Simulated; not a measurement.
# CH3AlCl2: the cost of one run

Program: an electronic-structure code, Gaussian basis. Level of theory: PBE0-D4/def2-TZVP structures, single points in def2-TZVPP, no counterpoise correction. These are calculated values, not measurements.

Levels: SPW92, PBE-D4, BLYP-D4, r2SCAN-D4, B97M-V, PBE0-D4, B3LYP-D4, r2SCAN0-D4, BHLYP-D4, CAM-B3LYP-D4, wB97X-V, wB97M-V, B2PLYP, PBE-QIDH, RPA on PBE, Hartree-Fock, MP2, CCSD, CCSD(T).

Cores are frozen in the correlated methods. B3LYP uses VWN-RPA correlation. B2PLYP carries no dispersion term here.

### 1 Where the work starts

The complex: 13 atoms, charge 0, spin multiplicity 1.

Atoms are counted from 1 here; the program's logs count them from 0.

Bond lengths: Al1–C2 1.941 Å, Al1–Cl3 2.137 Å, Al1–Cl4 2.126 Å, Al1–O6 1.951 Å, C2–H8 1.094 Å, C2–H9 1.095 Å, C2–H10 1.094 Å, H5–O6 0.964 Å, O6–C7 1.444 Å, C7–H11 1.090 Å, C7–H12 1.089 Å, C7–H13 1.087 Å. Angles: C2–Al1–Cl3 117.3°, C2–Al1–Cl4 120.0°, C2–Al1–O6 102.4°, Cl3–Al1–Cl4 113.3°, Cl3–Al1–O6 99.0°, Cl4–Al1–O6 99.5°, Al1–C2–H8 110.2°, Al1–C2–H9 112.5°, Al1–C2–H10 111.9°, H8–C2–H9 106.6°, H8–C2–H10 107.2°, H9–C2–H10 108.2°, Al1–O6–H5 111.6°, Al1–O6–C7 121.0°, H5–O6–C7 110.1°, O6–C7–H11 110.0°, O6–C7–H12 108.8°, O6–C7–H13 106.0° and more.

As a file:

```xyz
13
C2H7AlCl2O
Al   -0.8340   -0.4217    0.3471
C     0.0241   -1.6576    1.5731
Cl   -1.6005   -1.2264   -1.4780
Cl   -1.9898    1.1944    1.1027
H     1.3870   -0.0115   -0.6639
O     0.6806    0.5759   -0.3728
C     0.4845    1.6322   -1.3375
H    -0.7217   -2.3114    2.0346
H     0.7446   -2.3117    1.0716
H     0.5423   -1.1355    2.3823
H     0.1352    1.2144   -2.2816
H     1.4217    2.1727   -1.4620
H    -0.2742    2.2861   -0.9154
```

Its parts: CH3AlCl2 holds atoms 1, 2, 3, 4, 8, 9, 10; CH4O holds atoms 5, 6, 7, 11, 12, 13. Each part counts its atoms afresh in its own runs.

### 2 Relaxing CH3AlCl2 alone

Contents of relax-a/in.yaml:

```yaml
crystal:
  periodic: [false, false, false]
  atoms:
    - {symbol: Al, position_ang: [-0.833958, -0.421708, 0.347098]}
    - {symbol: C, position_ang: [0.024112, -1.657601, 1.573057]}
    - {symbol: Cl, position_ang: [-1.600509, -1.226366, -1.478035]}
    - {symbol: Cl, position_ang: [-1.989840, 1.194401, 1.102689]}
    - {symbol: H, position_ang: [-0.721700, -2.311358, 2.034592]}
    - {symbol: H, position_ang: [0.744633, -2.311703, 1.071631]}
    - {symbol: H, position_ang: [0.542302, -1.135495, 2.382269]}
basis:
  gaussian: {orbitals: def2-TZVP}
hamiltonian: {xc: pbe0, dispersion: d4}
relax: {f_tol: 0.005, max_steps: 200}
```

Launch:

```
$ dft run in.yaml --threads 4 --pin off --events-out ev --progress --plain --max-ram 46080MiB --backend cuda --devices 0, --max-vram 37GiB
```

**Question.** How long does this run take on 1 × a share of an NVIDIA H100 with 4 threads of AMD EPYC 7R13, shared host, and how much memory does it need?

About 5.5 s, with a peak of 0.87 GiB on the host.
